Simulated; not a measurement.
# RbLi3Rh: what a guessed cell relaxes into, part 2 of 2

Where does this trial cell of RbLi3Rh go when cell and atoms are let free?

DFT PBE, scalar-relativistic, plane waves, PAW. The steps go on from the part before.

## (4) Spin check on a coarse mesh

The input, input.yaml:

```yaml
crystal:
  lattice:
    - [6.5991649524, 0.0, 0.0]
    - [-3.2995824762, 5.7150444926, 0.0]
    - [0.0, 0.0, 5.02667916]
  atoms:
    - { symbol: Rb, position: [0.0, 0.0, 0.5] }
    - { symbol: Li, position: [0.5, 0.0, 0.5] }
    - { symbol: Li, position: [0.0, 0.5, 0.5] }
    - { symbol: Li, position: [0.5, 0.5, 0.5] }
    - { symbol: Rh, position: [0.0, 0.0, 0.0], spin: 1.0 }
basis:
  ecutwfc: 420
kpoints:
  mp_grid: { grid: [3, 3, 4] }
hamiltonian:
  xc: pbe
scf:
  occupations: { method: gaussian, width: 0.1 }
  lower_state_search: "off"
output:
  forces: true
  stress: true
  eigenvalues: true
  populations: true
magnetization:
  spin_polarized: true
```

Launch:

```console
$ dft run input.yaml --threads 1 --pin off --max-ram 2048MiB --backend cpu --events-out ev --progress --plain --runs-dir out
```

The log of the run (excerpt; [...] marks lines left out):

```text
[...]
SCF converged after 19 iterations
Magnetization: 0.0001 μB (17.5000 up, 17.5000 down)
Absolute magnetization: 0.0001 μB (∫|ρ↑−ρ↓|, with the PAW one-centre terms)
Spin contamination: 0.0000 ħ² per cell (⟨S²⟩ above its minimum at these occupations)
Per-site moments (μB) at R_I (Å): [(6.609718150096515e-7, 1.0367525767499999), (9.982913442902003e-6, 1.3610777714393674), (9.982913442549993e-6, 1.3610777714393674), (9.982913442968471e-6, 1.3610777714393676), (2.2124921761800957e-6, 1.0367525767499999)]
Free energy (F): -10278.593653 eV
[...]
E sigma→0 (E₀):  -10278.585466 eV
Entropy (-TS):   -0.016375 eV (-3.275 meV/atom)
Fermi energy:    1.853562 eV
[...]
--- Forces (eV/Å), atoms counted from 1 ---
  atom   1  Rb     0.00000000    -0.00000000     0.00000000
  atom   2  Li    -0.00000000     0.00000000     0.00000000
  atom   3  Li    -0.00000000     0.00000000     0.00000000
  atom   4  Li     0.00000000     0.00000000     0.00000000
  atom   5  Rh     0.00000000     0.00000000     0.00000000
[...]
--- Stress (GPa, compression-positive) ---
        0.459489       0.000000       0.000000
        0.000000       0.459489       0.000000
        0.000000       0.000000      -0.342563
  P = ⅓ Tr σ = 0.1921 GPa (1.921 kbar)
--- Band table (eV; the first three rows and the last of 18) ---
  k-point 0 ↑: bands = ["-74.6116", "-45.9967", "-45.9933", "-45.9933", "-42.8674", "-42.5081", "-42.5081", "-25.8100", "-10.1222", "-9.9787", "-9.9787", "-0.5032", "0.5864", "0.5954", "0.5954", "1.3595", "1.3595", "2.4484", "3.3883", "3.6824", "3.6824", "4.2234", "4.2234"]
[...]
--- Löwdin populations: 5 sites ---
  site symbol       q [e]    m [muB]
     0     Rb      8.4754     0.0000
     1     Li      2.7870     0.0000
     2     Li      2.7870     0.0000
     3     Li      2.7870     0.0000
     4     Rh     17.6581    -0.0000
  spilling = 0.014439 (of n_electrons = 35.000000)
```

Run time: 9.7 s. Hardware: 1 thread of Arm Neoverse V1, shared host; peak memory 0.43 GiB.

By site:

```
atom  Löwdin electrons
 Rb1              8.48
 Li2              2.79
 Li3              2.79
 Li4              2.79
 Rh5             17.66
```

The Löwdin counts miss 0.51 of the 35 electrons, which the atomic orbitals do not span, so they are no charges.

The same cell is solved with trial moments on Rh. The largest site moment that stays is 0.00 μB and the cell's total 0.00 μB. The workflow keeps spin only above 0.25 μB on a site, so the next run goes without spin.

## (5) Final relaxation

The end of the coarse run is made exact in the group found at a tolerance of 0.06 Å and reduced to its primitive cell.

The input, input.yaml:

```yaml
crystal:
  lattice:
    - [6.5991649524, 0.0, 0.0]
    - [-3.2995824762, 5.7150444926, 0.0]
    - [0.0, 0.0, 5.02667916]
  atoms:
    - { symbol: Rb, position: [0.0, 0.0, 0.5] }
    - { symbol: Li, position: [0.5, 0.0, 0.5] }
    - { symbol: Li, position: [0.0, 0.5, 0.5] }
    - { symbol: Li, position: [0.5, 0.5, 0.5] }
    - { symbol: Rh, position: [0.0, 0.0, 0.0] }
basis:
  ecutwfc: 420
kpoints:
  mp_grid: { grid: [6, 6, 8] }
hamiltonian:
  xc: pbe
scf:
  occupations: { method: gaussian, width: 0.1 }
output:
  forces: true
  stress: true
  eigenvalues: true
  write_density: true
  write_potential: true
  elf: true
  volumetric_format: npy
relax:
  adjacent_minimum: "off"
  f_tol: 0.01
  max_steps: 80
  cell: { stress_tol: 0.05 }
```

Launch:

```console
$ dft run input.yaml --threads 1 --pin off --max-ram 2048MiB --backend cpu --events-out ev --progress --plain --runs-dir out
```

The log of the run:

```text
Warning: RAYON_NUM_THREADS=1 ignored (pool sized by the plan → 1); use --threads N
[... 10 set-up lines as earlier in the session ...]
Crystal: 5 atoms, lattice volume = 189.579 Å³
Basis set: ecut = 420 eV, 3689 PW (Γ), exchange–correlation on 90×90×72 points (8 copies of the dense FFT grid, shifted against one another)
Bands: 23, of which v1, the nominal top of the filled ones, is band 18 counted from 1 (17 counted from 0)
[... 1 set-up line as earlier in the session ...]
Space group: P6/mmm (ITA 191), of the structure as read, at distance tolerance 5.7e-5 Å
k-points: 35 of 288
[... 10 set-up lines as earlier in the session ...]
SCF iter   1: F=—  HF=-10278.889958 eV  |F-HF|=—  |Δ(HF+E_count)|=         —  Δρ=3.25e-2  dr2=2.49e0  ethr=1.77e-3  ⟨swp⟩=6.3  Hψ=4055  notcnv=0
preconditioner: auto → LDOS  [metal: Δε(μ)=0.109 eV  Ē_g=2.902 eV  σ=0.100 eV  W_gap=0.45  n_scr=26 (ndim 8)  ℏωp=9.7 eV  f_vac=0.096  D(μ)=2.54/eV (n_scr^D=8)  β→1.0]
SCF iter   2: F=—  HF=-10279.837554 eV  |F-HF|=—  |Δ(HF+E_count)|=   9.48e-1  Δρ=7.79e-2  dr2=2.37e1  ethr=1.77e-3  ⟨swp⟩=3.0  Hψ=2045  notcnv=0  defer=31  recentre
SCF iter   3: F=—  HF=-10278.710098 eV  |F-HF|=—  |Δ(HF+E_count)|=    1.13e0  Δρ=1.65e-2  dr2=7.54e-1  ethr=1.77e-3  ⟨swp⟩=2.8  Hψ=1920  notcnv=0  defer=9
SCF iter   4: F=—  HF=-10278.642865 eV  |F-HF|=—  |Δ(HF+E_count)|=   6.72e-2  Δρ=3.45e-3  dr2=4.22e-2  ethr=1.77e-3  ⟨swp⟩=1.4  Hψ=1104  notcnv=0  defer=9
SCF iter   5: F=—  HF=-10278.640307 eV  |F-HF|=—  |Δ(HF+E_count)|=   2.56e-3  Δρ=5.83e-4  dr2=2.54e-3  ethr=1.21e-4  ⟨swp⟩=1.6  Hψ=812  notcnv=0  defer=17
SCF iter   6: F=—  HF=-10278.640225 eV  |F-HF|=—  |Δ(HF+E_count)|=   8.25e-5  Δρ=2.35e-4  dr2=1.98e-4  ethr=7.27e-6  ⟨swp⟩=1.9  Hψ=875  notcnv=0  defer=17
SCF iter   7: F=—  HF=-10278.640214 eV  |F-HF|=—  |Δ(HF+E_count)|=   1.04e-5  Δρ=6.97e-5  dr2=2.66e-5  ethr=5.65e-7  ⟨swp⟩=1.0  Hψ=777  notcnv=0  defer=17
SCF iter   8: F=—  HF=-10278.640174 eV  |F-HF|=—  |Δ(HF+E_count)|=   3.97e-5  Δρ=2.05e-5  dr2=2.32e-6  ethr=7.59e-8  ⟨swp⟩=1.0  Hψ=777  notcnv=0  defer=17
SCF iter   9: F=-10278.640174 eV  HF=-10278.640174 eV  |F-HF|=5.82e-8  |Δ(HF+E_count)|=   1.31e-7  Δρ=3.36e-6  dr2=6.53e-8  ethr=2.86e-10  ⟨swp⟩=11.3  Hψ=5780  notcnv=0
SCF 1 converged in 9 iterations: F = -10278.640174 eV  dr2 = 6.53e-8
relax step   1: F+E_penalty+E_count = -10278.64017420 eV  Δ(F+E_penalty+E_count) = +0.000e0 eV  max|allowed force component| = 1.683e-30 eV/Å  Δτ_max = 0.0000 Å  P = +0.085 GPa  Ω = 189.579 Å³  (9 SCF iters, dr2 threshold 1.00e-7 eV, accepted)
Crystal: 5 atoms, lattice volume = 191.049 Å³
[... 2 set-up lines as earlier in the session ...]
iter 1 solved again at ethr=4.40e-5 eV; its pass at ethr=3.10e-3 eV (dr2=1.54e-2 eV) is discarded
SCF iter   1: F=—  HF=-10278.645682 eV  |F-HF|=—  |Δ(HF+E_count)|=         —  Δρ=1.81e-3  dr2=1.68e-2  ethr=4.40e-5  ⟨swp⟩=1.1  Hψ=4254  notcnv=0
preconditioner: auto → LDOS  [metal: Δε(μ)=0.011 eV  Ē_g=2.571 eV  σ=0.100 eV  W_gap=0.06  n_scr=26 (ndim 8)  ℏωp=9.7 eV  f_vac=0.031  D(μ)=2.40/eV (n_scr^D=8)  β→1.0]
SCF iter   2: F=—  HF=-10278.645387 eV  |F-HF|=—  |Δ(HF+E_count)|=   2.95e-4  Δρ=2.16e-3  dr2=1.59e-2  ethr=4.40e-5  ⟨swp⟩=2.0  Hψ=998  notcnv=0
SCF iter   3: F=—  HF=-10278.644357 eV  |F-HF|=—  |Δ(HF+E_count)|=   1.03e-3  Δρ=5.73e-4  dr2=1.10e-3  ethr=4.40e-5  ⟨swp⟩=1.0  Hψ=805  notcnv=0
SCF iter   4: F=—  HF=-10278.644287 eV  |F-HF|=—  |Δ(HF+E_count)|=   6.98e-5  Δρ=6.64e-5  dr2=1.11e-5  ethr=3.14e-6  ⟨swp⟩=1.7  Hψ=842  notcnv=0
SCF iter   5: F=—  HF=-10278.644245 eV  |F-HF|=—  |Δ(HF+E_count)|=   4.19e-5  Δρ=1.18e-5  dr2=2.91e-7  ethr=3.17e-8  ⟨swp⟩=2.0  Hψ=1031  notcnv=0
SCF iter   6: F=-10278.644245 eV  HF=-10278.644245 eV  |F-HF|=2.37e-8  |Δ(HF+E_count)|=   1.19e-7  Δρ=3.65e-6  dr2=3.86e-8  ethr=7.75e-10  ⟨swp⟩=9.9  Hψ=5652  notcnv=0
SCF 2 converged in 6 iterations: F = -10278.644245 eV  dr2 = 3.86e-8
relax step   2: F+E_penalty+E_count = -10278.64424537 eV  Δ(F+E_penalty+E_count) = -4.071e-3 eV  max|allowed force component| = 1.078e-30 eV/Å  Δτ_max = 0.0000 Å  P = +0.076 GPa  Ω = 191.049 Å³  energy of the carried Pulay correction = -4.595e-5 eV  (6 SCF iters, dr2 threshold 2.71e-7 eV, accepted)
Crystal: 5 atoms, lattice volume = 193.299 Å³
Basis set: ecut = 420 eV, 3761 PW (Γ), exchange–correlation on 90×90×72 points (8 copies of the dense FFT grid, shifted against one another)
iter 1 solved again at ethr=5.45e-5 eV; its pass at ethr=3.10e-3 eV (dr2=1.91e-2 eV) is discarded
SCF iter   1: F=—  HF=-10278.647548 eV  |F-HF|=—  |Δ(HF+E_count)|=         —  Δρ=2.03e-3  dr2=2.10e-2  ethr=5.45e-5  ⟨swp⟩=1.0  Hψ=4221  notcnv=0
preconditioner: auto → LDOS  [metal: Δε(μ)=0.121 eV  Ē_g=2.554 eV  σ=0.100 eV  W_gap=0.46  n_scr=26 (ndim 8)  ℏωp=9.6 eV  f_vac=0.030  D(μ)=2.49/eV (n_scr^D=8)  β→1.0]
SCF iter   2: F=—  HF=-10278.647040 eV  |F-HF|=—  |Δ(HF+E_count)|=   5.09e-4  Δρ=2.30e-3  dr2=1.78e-2  ethr=5.45e-5  ⟨swp⟩=2.0  Hψ=997  notcnv=0
SCF iter   3: F=—  HF=-10278.645873 eV  |F-HF|=—  |Δ(HF+E_count)|=   1.17e-3  Δρ=6.08e-4  dr2=1.20e-3  ethr=5.10e-5  ⟨swp⟩=1.0  Hψ=805  notcnv=0
SCF iter   4: F=—  HF=-10278.645831 eV  |F-HF|=—  |Δ(HF+E_count)|=   4.23e-5  Δρ=4.71e-5  dr2=6.49e-6  ethr=3.42e-6  ⟨swp⟩=1.9  Hψ=870  notcnv=0
SCF iter   5: F=—  HF=-10278.645786 eV  |F-HF|=—  |Δ(HF+E_count)|=   4.52e-5  Δρ=1.09e-5  dr2=2.74e-7  ethr=1.86e-8  ⟨swp⟩=2.0  Hψ=1129  notcnv=0
SCF iter   6: F=-10278.645786 eV  HF=-10278.645786 eV  |F-HF|=3.55e-9  |Δ(HF+E_count)|=   1.05e-7  Δρ=4.31e-6  dr2=1.84e-8  ethr=1.93e-10  ⟨swp⟩=9.9  Hψ=5497  notcnv=0
SCF 3 converged in 6 iterations: F = -10278.645786 eV  dr2 = 1.84e-8
relax step   3: F+E_penalty+E_count = -10278.64578580 eV  Δ(F+E_penalty+E_count) = -1.540e-3 eV  max|allowed force component| = 6.686e-30 eV/Å  Δτ_max = 0.0000 Å  P = +0.031 GPa  Ω = 193.299 Å³  energy of the carried Pulay correction = -1.248e-4 eV  (6 SCF iters, dr2 threshold 6.77e-8 eV, accepted)
Initial wavefunctions: pseudopotential atomic-orbital guess (no wavefunctions were taken with the density)
iter 1 solved again at ethr=2.96e-7 eV; its pass at ethr=3.10e-3 eV (dr2=1.04e-4 eV) is discarded
SCF iter   1: F=—  HF=-10278.645102 eV  |F-HF|=—  |Δ(HF+E_count)|=         —  Δρ=9.85e-5  dr2=1.24e-6  ethr=2.96e-7  ⟨swp⟩=3.4  Hψ=6171  notcnv=0
preconditioner: auto → LDOS  [metal: Δε(μ)=0.008 eV  Ē_g=2.538 eV  σ=0.100 eV  W_gap=0.05  n_scr=26 (ndim 8)  ℏωp=9.6 eV  f_vac=0.028  D(μ)=2.50/eV (n_scr^D=8)  β→1.0]
SCF iter   2: F=—  HF=-10278.645899 eV  |F-HF|=—  |Δ(HF+E_count)|=   7.97e-4  Δρ=1.69e-5  dr2=1.26e-6  ethr=3.56e-9  ⟨swp⟩=2.3  Hψ=1443  notcnv=0
SCF iter   3: F=—  HF=-10278.645899 eV  |F-HF|=—  |Δ(HF+E_count)|=   4.71e-8  Δρ=4.88e-6  dr2=5.77e-8  ethr=3.56e-9  ⟨swp⟩=1.3  Hψ=819  notcnv=0
SCF iter   4: F=—  HF=-10278.645899 eV  |F-HF|=—  |Δ(HF+E_count)|=   3.46e-9  Δρ=4.50e-6  dr2=6.82e-8  ethr=1.65e-10  ⟨swp⟩=2.0  Hψ=1302  notcnv=0
SCF iter   5: F=—  HF=-10278.645899 eV  |F-HF|=—  |Δ(HF+E_count)|=   1.01e-8  Δρ=1.87e-6  dr2=9.08e-9  ethr=1.65e-10  ⟨swp⟩=2.0  Hψ=1007  notcnv=0
SCF iter   6: F=—  HF=-10278.645899 eV  |F-HF|=—  |Δ(HF+E_count)|=  6.68e-10  Δρ=3.93e-7  dr2=4.95e-10  ethr=2.59e-11  ⟨swp⟩=1.7  Hψ=836  notcnv=0
SCF iter   7: F=-10278.645899 eV  HF=-10278.645899 eV  |F-HF|=1.82e-12  |Δ(HF+E_count)|=  5.46e-12  Δρ=6.24e-8  dr2=1.03e-11  ethr=1.00e-12  ⟨swp⟩=5.4  Hψ=3849  notcnv=0
SCF 4 converged in 7 iterations: F = -10278.645899 eV  dr2 = 1.03e-11
relax step   4: F+E_penalty+E_count = -10278.64589912 eV  Δ(F+E_penalty+E_count) = -1.133e-4 eV  max|allowed force component| = 9.052e-30 eV/Å  Δτ_max = 0.0000 Å  P = +0.031 GPa  Ω = 193.299 Å³  stress off target by 4.83e-2 GPa  SCF on the basis re-selected at this cell (its energy is not comparable with the rows above)  (7 SCF iters)
basis re-selected at this cell: Δ(F+E_penalty+E_count) = -1.133e-4 eV, ΔP = -0.000 GPa vs the last step (what re-selecting the basis moved, of the pressure what is left beyond the Pulay correction that the steps carried, after the strain that the cell walked since its last selection, with what the two solves' SCF thresholds leave and, on support functions, any second-order correction that the steps lacked; it is no measure of the basis error at this ecutwfc). This SCF's stress stands 4.83e-2 GPa from its target on what of the cell is left free (relax.cell.stress_tol is 5.00e-2 GPa) and its largest allowed force component is 9.05e-30 eV/Å (relax.f_tol is 1.00e-2 eV/Å): within both
SCF converged after 7 iterations
Free energy (F): -10278.645899 eV
Harris-Foulkes:  -10278.645899 eV  (|F-HF|=1.82e-12)
Internal energy: -10278.633388 eV  (E = F + TS)
E sigma→0 (E₀):  -10278.639644 eV
Entropy (-TS):   -0.012511 eV (-2.502 meV/atom)
Fermi energy:    1.827335 eV
--- Per-component energies (eV) ---
  E_band       = -783.078081
  E_kinetic    = 834.451478
  E_local      = -5341.839625  (includes V_loc(G=0)·N_el)
  E_nonlocal   = 436.221809
  E_hartree    = 2044.921114
  E_xc         = -378.828167
  E_vxc        = -449.161834  (∫ρ·V_xc dr)
  E_paw        = -6272.172266  (= ΣΔE_a)
  E_vpaw       = -352.592896  (= ΣTr[D̂ρ^β])
  E_aug_tail   = 0.000932  (compensation charges beyond the density's cutoff)
  E_ewald      = -1601.388663
  E_smearing   = -0.012511  (= −TS)
  E_closure    = 0.000000  (closes the sum)
  Σ components = -10278.645899   (vs F -10278.645899, Δ=0.00e0)
--- Forces (eV/Å), atoms counted from 1 ---
  atom   1  Rb    -0.00000000    -0.00000000     0.00000000
  atom   2  Li     0.00000000    -0.00000000     0.00000000
  atom   3  Li     0.00000000    -0.00000000     0.00000000
  atom   4  Li    -0.00000000     0.00000000     0.00000000
  atom   5  Rh     0.00000000    -0.00000000     0.00000000
  max |Σ_I F_I| component: 6.31e-30 eV/Å
--- Stress (GPa, compression-positive) ---
        0.021822       0.000000       0.000000
        0.000000       0.021822       0.000000
        0.000000       0.000000       0.048297
  P = ⅓ Tr σ = 0.0306 GPa (0.306 kbar)
--- Band table (eV; the first three rows and the last of 35) ---
  k-point 0: bands = ["-74.7392", "-46.0822", "-46.0793", "-46.0793", "-42.9986", "-42.6350", "-42.6350", "-25.8946", "-10.2158", "-10.0405", "-10.0405", "-0.5621", "0.4609", "0.4609", "0.4651", "1.2374", "1.2374", "2.3787", "3.2922", "3.5329", "3.5329", "4.0877", "4.0877"]
  k-point 1: bands = ["-74.7392", "-46.0822", "-46.0793", "-46.0793", "-42.9990", "-42.6350", "-42.6350", "-25.8853", "-10.3136", "-10.0465", "-10.0465", "-0.4783", "0.5456", "0.5456", "0.7228", "1.2545", "1.2545", "2.4253", "3.0598", "3.5782", "3.5782", "4.1121", "4.1121"]
  k-point 2: bands = ["-74.7392", "-46.0822", "-46.0793", "-46.0793", "-43.0000", "-42.6350", "-42.6350", "-25.8629", "-10.5386", "-10.0608", "-10.0608", "-0.2373", "0.7683", "0.7683", "1.2503", "1.2971", "1.2971", "2.5477", "2.6107", "3.7132", "3.7132", "4.1832", "4.1832"]
  k-point 34: bands = ["-74.7392", "-46.0808", "-46.0808", "-46.0793", "-43.0014", "-42.6350", "-42.6350", "-25.8309", "-10.8334", "-10.0798", "-10.0798", "1.0695", "1.0695", "1.2345", "1.3660", "1.3660", "1.8897", "1.8897", "2.1835", "2.5552", "2.5552", "3.8940", "4.6097"]
--- Relaxed structure (3 steps of the walk, 3 accepted, 1 SCFs on fresh bases) ---
  F+E_penalty+E_count = -10278.64589912 eV   max|allowed force component| = 9.052e-30 eV/Å   (the final SCF, on the basis selected at the relaxed cell)
  cell:  # Å, volume = 193.2985 Å³
    - [6.683939357861118, 0.0, 0.0]
    - [-3.341969678930559, 5.788461281262377, 0.0]
    - [0.0, 0.0, 4.9961205186334645]
  atoms:
    - { symbol: Rb, position: [-1.0974529295849827e-36, -2.2559442986975676e-36, 0.49999999999999994] }
    - { symbol: Li, position: [0.49999999999999994, -2.2559442986975676e-36, 0.49999999999999994] }
    - { symbol: Li, position: [-2.7755575615628914e-17, 0.4999999999999999, 0.49999999999999994] }
    - { symbol: Li, position: [0.4999999999999999, 0.4999999999999999, 0.49999999999999994] }
    - { symbol: Rh, position: [-1.1346760456484597e-36, -2.2532018427059586e-36, 0.0] }
```

It took 37 s on 1 thread of Arm Neoverse V1, shared host; peak memory 0.49 GiB.

The steps of the relaxation:

| step | E - E(step 1) (eV/cell) | largest force component (eV/Å) | pressure (GPa) | volume (Å³) |
| --- | --- | --- | --- | --- |
| 1 | 0.0000 | 0.0000 | 0.09 | 189.58 |
| 2 | -0.0041 | 0.0000 | 0.08 | 191.05 |
| 3 | -0.0056 | 0.0000 | 0.03 | 193.30 |
| 4 | -0.0057 | 0.0000 | 0.03 | 193.30 |

Step 1 is the start. Step 4 repeats the geometry before it on a plane-wave basis chosen anew for that cell, so its energy need not be comparable with the rows above.

|  | before | after | change |
| --- | --- | --- | --- |
| a (Å) | 6.599 | 6.684 | +1.3 % |
| b (Å) | 6.599 | 6.684 | +1.3 % |
| c (Å) | 5.027 | 4.996 | -0.6 % |
| volume (Å³/atom) | 37.92 | 38.66 | +2.0 % |
| shortest distance (Å) | 2.513 | 2.498 | -0.6 % |
| space group (0.01 Å) | P6/mmm | P6/mmm | same |

The run keeps the 24 symmetry operations of the start, so it could not have lowered the symmetry.

Density in a lattice plane of the grid's cell (edges 6.68 and 5.00 Å, at 1.000 of the third edge), which holds Rb and Li and Rh.

Ten even steps from '0' (0.01 e/Å³) to '9' (15.23 e/Å³):
```
652000000000000000000025
210000000000000000000001
000000000000000000000000
000000000000000000000000
100000000000000000000000
111000000001210000000011
011000000003530000000011
111000000001210000000011
100000000000000000000000
000000000000000000000000
000000000000000000000000
210000000000000000000001
652000000000000000000025
973100000000000000000137
```
Columns run along the first of these edges and rows up along the second, over one cell in 24 and 14 even steps from the bottom left corner. Atoms in the plane (fractional): Rb at (1.00, 0.50), Li at (0.50, 0.50), Rh at (1.00, 0.00).

ELF in the same plane.

Ten even steps from '0' (0.01) to '9' (1.00):
```
776421111100000111112467
543222111111111111122234
111111122221112222111111
432110112210001221101123
887620011000000011002678
358851010017971001015885
027862000049994000026872
358851010017971001015885
887620011000000011002678
432110112210001221101123
111111122221112222111111
543222111111111111122234
776421111100000111112467
776421111000000011112467
```
Columns run along the first of these edges and rows up along the second, over one cell in 24 and 14 even steps from the bottom left corner. Atoms in the plane (fractional): Rb at (1.00, 0.50), Li at (0.50, 0.50), Rh at (1.00, 0.00).

Both are smooth fields of the valence electrons: close to the nuclei they are not physical.

The highest ELF values outside the cores: 0.95 between the atoms, 1.9 Å from Li.

## (6) What came out

This closing draws on all 2 parts. Changes of volume or cell count from the first structure of part 1.

```
                              quantity                                                                       value
symmetry at the end (tolerance 0.05 Å)                                                space group P6/mmm (No. 191)
                     conventional cell  a = 6.684 Å, b = 6.684 Å, c = 4.996 Å, α = 90.00°, β = 90.00°, γ = 120.00°
                                volume                                                               38.66 Å³/atom
              energy over the elements                                                               +1.13 eV/atom
                       gap on the mesh                                                                none (metal)
```

The space group P6/mmm (No. 191) is kept, and the volume per atom grows by 107.2 % from the first guess. The formation energy is positive, so the separate elements lie lower. No finished test with a distortion of lower symmetry is shown, so the end may be a saddle point. Other magnetic orders were not searched.
